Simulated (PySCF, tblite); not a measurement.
# C4H9Ga: Lewis adducts, part 3 of 3

tblite 0.8.0 and PySCF 2.14.0. Atoms count from 0. Earlier steps stand in the parts before.

## Step 19: Geometry optimisation at PBE0-D3(BJ)/ma-def2-SVP

This step treats C6H12GaN, `CC#[N+][GaH-]1[CH2]CC[CH2]1`.

What the job is given:

```
{"job": {"xc": "PBE0", "basis": "ma-def2-SVP", "d3": "d3bj", "grid": 1, "kind": "geom"}, "charge": 0, "multiplicity": 1}
C     -0.134251    -1.087339     0.441261
C     -1.141583    -0.143954    -0.230335
C     -0.747235     1.321189     0.020687
Ga     1.259471     1.168512    -0.274897
C      1.274136    -0.866813    -0.137440
H     -0.459371    -2.125516     0.317094
H     -0.122470    -0.868285     1.514458
H     -1.131185    -0.344376    -1.308219
H     -2.150360    -0.357453     0.137369
H     -1.006443     1.590510     1.052538
H     -1.326427     1.987857    -0.626904
H      2.397358     2.205809    -0.001726
H      1.342835    -1.360593    -1.116380
H      2.023038    -1.342140     0.503549
N      1.445147     1.460183    -2.304537
C      1.542814     1.436993    -3.448627
C      1.669038     1.418865    -4.869253
H      2.359992     0.628854    -5.164274
H      0.694820     1.234891    -5.322205
H      2.052112     2.380138    -5.212333
```

What it wrote:

```text
step   0  E = -2214.40312320  max force = 0.011784
step   1  E = -2214.40824094  max force = 0.011364
step   2  E = -2214.40870164  max force = 0.001848
step   3  E = -2214.40875986  max force = 0.001149
step   4  E = -2214.40877448  max force = 0.000369
optimisation converged
```

It took 2.1 min on 1 thread of Arm Neoverse V2, shared host; peak memory 1.1 GiB.

Along the way:

```csv
step,energy from step 0 (eV),largest force component (eV/Å)
0,0.0000,0.6060
1,-0.1393,0.5844
2,-0.1518,0.0950
3,-0.1534,0.0591
4,-0.1538,0.0190
```

Close pairs (by a distance rule), those that changed most:

| bond | before (Å) | after (Å) | change (Å) |
| --- | --- | --- | --- |
| Ga3–N14 | 2.059 | 2.161 | +0.102 |
| Ga3–C4 | 2.040 | 2.007 | -0.033 |
| C2–Ga3 | 2.034 | 2.002 | -0.032 |
| C15–C16 | 1.426 | 1.448 | +0.021 |
| Ga3–H11 | 1.564 | 1.575 | +0.011 |
| C1–H8 | 1.095 | 1.105 | +0.011 |
| C1–H7 | 1.096 | 1.107 | +0.011 |
| C0–H6 | 1.095 | 1.106 | +0.011 |

The end geometry stands in the next job.

```csv
at the end point,value
point group (found at 0.08 Å tolerance),C1
"rotational constants (GHz, main isotopes)","2.299, 0.813, 0.755"
dipole moment (D),7.42
```

## Step 20: Single point (C6H12GaN): wB97X-D3(BJ)/ma-def2-SVP

Geometry: PBE0-D3(BJ)/ma-def2-SVP.

What the job is given:

```
{"job": {"kind": "sp", "xc": "wB97X", "basis": "ma-def2-SVP", "d3": "d3bj", "grid": 2}, "charge": 0, "multiplicity": 1}
C     -0.194580    -1.064135     0.468321
C     -1.152200    -0.069677    -0.207791
C     -0.659103     1.371512    -0.022035
Ga     1.319334     1.144494    -0.225929
C      1.252228    -0.849260    -0.002184
H     -0.540579    -2.100309     0.300505
H     -0.248960    -0.903438     1.561262
H     -1.193495    -0.306396    -1.288518
H     -2.180281    -0.216870     0.170939
H     -0.883879     1.728555     0.999147
H     -1.139774     2.078757    -0.716536
H      2.477697     2.153049     0.123044
H      1.422699    -1.343881    -0.975062
H      1.988411    -1.269971     0.700029
N      1.481033     1.276970    -2.377171
C      1.540276     1.306629    -3.527767
C      1.620763     1.342772    -4.972726
H      2.303004     0.557341    -5.327499
H      0.624899     1.176851    -5.407247
H      1.997841     2.321675    -5.300837
```

What it wrote:

```text
coarse grid: 73280 points
cycle   1  E = -2215.0257618052  dE =  4.329e-01  |g| = 6.207e-01  |ddm| = 5.263e+00
cycle   2  E = -2215.0109589357  dE =  1.480e-02  |g| = 7.662e-01  |ddm| = 1.578e+00
cycle   3  E = -2215.1183263863  dE = -1.074e-01  |g| = 1.024e-01  |ddm| = 8.029e-01
cycle   4  E = -2215.1202492182  dE = -1.923e-03  |g| = 6.143e-02  |ddm| = 1.652e-01
cycle   5  E = -2215.1209642703  dE = -7.151e-04  |g| = 8.353e-03  |ddm| = 1.025e-01
cycle   6  E = -2215.1209805208  dE = -1.625e-05  |g| = 2.955e-03  |ddm| = 1.850e-02
cycle   7  E = -2215.1209830419  dE = -2.521e-06  |g| = 7.833e-04  |ddm| = 8.106e-03
final grid: 156000 points
cycle   8  E = -2215.1209463940  dE = -1.530e-07  |g| = 6.685e-04  |ddm| = 3.719e-03
cycle   9  E = -2215.1209463999  dE = -5.847e-09  |g| = 7.125e-04  |ddm| = 1.682e-03
cycle  10  E = -2215.1209465053  dE = -1.055e-07  |g| = 1.237e-04  |ddm| = 7.836e-04
cycle  11  E = -2215.1209465091  dE = -3.771e-09  |g| = 3.576e-05  |ddm| = 1.904e-04
converged SCF energy = -2215.1209465091
```

Run time: 22 s. Hardware: 1 thread of Arm Neoverse V2, shared host; peak memory 1.3 GiB.

## Step 21: Single point (C6H12GaN): wB97X-D3(BJ)/ma-def2-SVP in dichloromethane

Geometry: PBE0-D3(BJ)/ma-def2-SVP.

The job, as its differences from that of step 20:

```diff
@@ -1,2 +1,2 @@
-{"job": {"kind": "sp", "xc": "wB97X", "basis": "ma-def2-SVP", "d3": "d3bj", "grid": 2}, "charge": 0, "multiplicity": 1}
+{"job": {"kind": "sp", "xc": "wB97X", "basis": "ma-def2-SVP", "d3": "d3bj", "grid": 2, "solvent": "dichloromethane"}, "charge": 0, "multiplicity": 1}
 C     -0.194580    -1.064135     0.468321
```

What it wrote:

```text
final grid: 156000 points
cycle   1  E = -2215.1331954624  dE = -1.162e-03  |g| = 4.165e-02  |ddm| = 2.270e-01
cycle   2  E = -2215.1330571821  dE =  1.383e-04  |g| = 5.188e-02  |ddm| = 1.026e-01
cycle   3  E = -2215.1336265862  dE = -5.694e-04  |g| = 5.235e-03  |ddm| = 4.453e-02
cycle   4  E = -2215.1336403902  dE = -1.380e-05  |g| = 9.322e-04  |ddm| = 2.509e-02
cycle   5  E = -2215.1336406389  dE = -2.487e-07  |g| = 3.809e-04  |ddm| = 3.102e-03
cycle   6  E = -2215.1336406669  dE = -2.805e-08  |g| = 8.493e-05  |ddm| = 1.067e-03
cycle   7  E = -2215.1336406695  dE = -2.566e-09  |g| = 3.180e-05  |ddm| = 5.855e-04
converged SCF energy = -2215.1336406695
```

Run time: 19 s. Hardware: 1 thread of Arm Neoverse V2, shared host; peak memory 1.4 GiB.

## Step 22: Lewis adducts: wB97X-D3(BJ)/ma-def2-SVP

This step combines the energies above: geometries from PBE0-D3(BJ)/ma-def2-SVP, zero-point and thermal terms from GFN2-xTB.

What the job is given:

```
{"job": {"kind": "la", "atoms": [3], "partners": ["H-", "F-", "OH-", "CH3CN"], "geom": {"xc": "PBE0", "basis": "ma-def2-SVP", "d3": "d3bj", "grid": 1}, "level": {"xc": "wB97X", "basis": "ma-def2-SVP", "d3": "d3bj", "solvents": ["dichloromethane"]}}, "charge": 0, "multiplicity": 1}
C     -0.154109    -1.122458     0.394244
C     -1.178137    -0.138220    -0.195851
C     -0.734169     1.315239     0.026338
Ga     1.232041     1.171345    -0.207160
C      1.264457    -0.810681    -0.106671
H     -0.453327    -2.161522     0.171595
H     -0.178289    -1.031486     1.496103
H     -1.262491    -0.331800    -1.281551
H     -2.179610    -0.337520     0.224070
H     -0.932929     1.627620     1.069558
H     -1.255824     2.037895    -0.619461
H      2.353799     2.246771    -0.409633
H      1.419025    -1.211243    -1.126448
H      2.055040    -1.250205     0.520845
```

Output (the driver's rows laid out field by field):

```text
Lewis adducts, wB97X-D3(BJ)/ma-def2-SVP // PBE0-D3(BJ)/ma-def2-SVP

row 1
  formula                 C4H9FGa
  charge                  -1
  multiplicity            1
  smiles                  [F][GaH-]1[CH2]CC[CH2]1
  kept                    yes
  pieces                  1
  point_group             C1
  partner                 F-
  start_atom              3
  bound_to                3 Ga 1.867
  nearest                 3 Ga 1.867
  parent_bonds_kept       yes
  electronic              282.33
  enthalpy                279.35
  free_energy             244.94
  solution                dichloromethane 134.08
  partner_charge          -0.636

row 2
  formula                 C4H10GaO
  charge                  -1
  multiplicity            1
  smiles                  [OH][GaH-]1[CH2]CC[CH2]1
  kept                    yes
  pieces                  1
  point_group             C1
  partner                 OH-
  start_atom              3
  bound_to                3 Ga 1.904
  nearest                 3 Ga 1.904
  parent_bonds_kept       yes
  electronic              311.61
  enthalpy                302.46
  free_energy             262.34
  solution                dichloromethane 167.03
  partner_charge          -0.547

row 3
  formula                 C6H12GaN
  charge                  0
  multiplicity            1
  smiles                  CC#[N+][GaH-]1[CH2]CC[CH2]1
  kept                    yes
  pieces                  1
  point_group             C1
  partner                 CH3CN
  start_atom              3
  bound_to                3 Ga 2.161
  nearest                 3 Ga 2.161
  parent_bonds_kept       yes
  electronic              61.07
  enthalpy                54.44
  free_energy             17.08
  solution                dichloromethane 55.57
  partner_charge          0.25
```

Wall time 7.3 min (1 thread of Arm Neoverse V2, shared host); peak memory 0.38 GiB.

Some single points behind these values are not shown above.

Energy given off on binding (kJ/mol, gas phase, 298 K for the thermal columns):

```csv
partner,nearest atom,electronic,enthalpy,free energy
F-,"Ga3, 1.87 Å",282.3,279.4,244.9
OH-,"Ga3, 1.90 Å",311.6,302.5,262.3
CH3CN,"Ga3, 2.16 Å",61.1,54.4,17.1
```

Enthalpies in a continuum (kJ/mol, same sign): dichloromethane: F- 134.1, OH- 167.0, CH3CN 55.6.

## Step 23: Results

What follows sums up all 3 parts.

| quantity | value |
| --- | --- |
| strongest single infrared mode (GFN2-xTB) | 1468 cm⁻¹, 663 km/mol |
| zero-point energy (GFN2-xTB) | 70.1 kcal/mol |
| rotational constants (main isotopes) | 5.36, 2.98, 2.06 GHz |
| surface potential, least and greatest | -0.31 V and 2.46 V |
| binding enthalpy (−ΔH), F- (wB97X-D3(BJ)/ma-def2-SVP) | 279.4 kJ/mol |
| binding enthalpy (−ΔH), OH- (wB97X-D3(BJ)/ma-def2-SVP) | 302.5 kJ/mol |
| binding enthalpy (−ΔH), CH3CN (wB97X-D3(BJ)/ma-def2-SVP) | 54.4 kJ/mol |

No mode is imaginary among the 36: a minimum at this level. The strongest single mode, at 1468 cm⁻¹, moves mainly H11. Unscaled tight-binding wavenumbers are off by several per cent, some by more. Its intensities can rank the bands wrongly. Over 6 steps the energy fell by 0.134 eV; of the close pairs, Ga3–C4 changed most, 2.050 to 1.985 Å (PBE0/ma-def2-SVP). Steps that list no spin-orbit terms leave them out, which matters at and beside the heavy atoms. At wB97X-D3(BJ)/ma-def2-SVP the binding enthalpy (−ΔH) runs from 54.4 kJ/mol (CH3CN) to 302.5 kJ/mol (OH-).
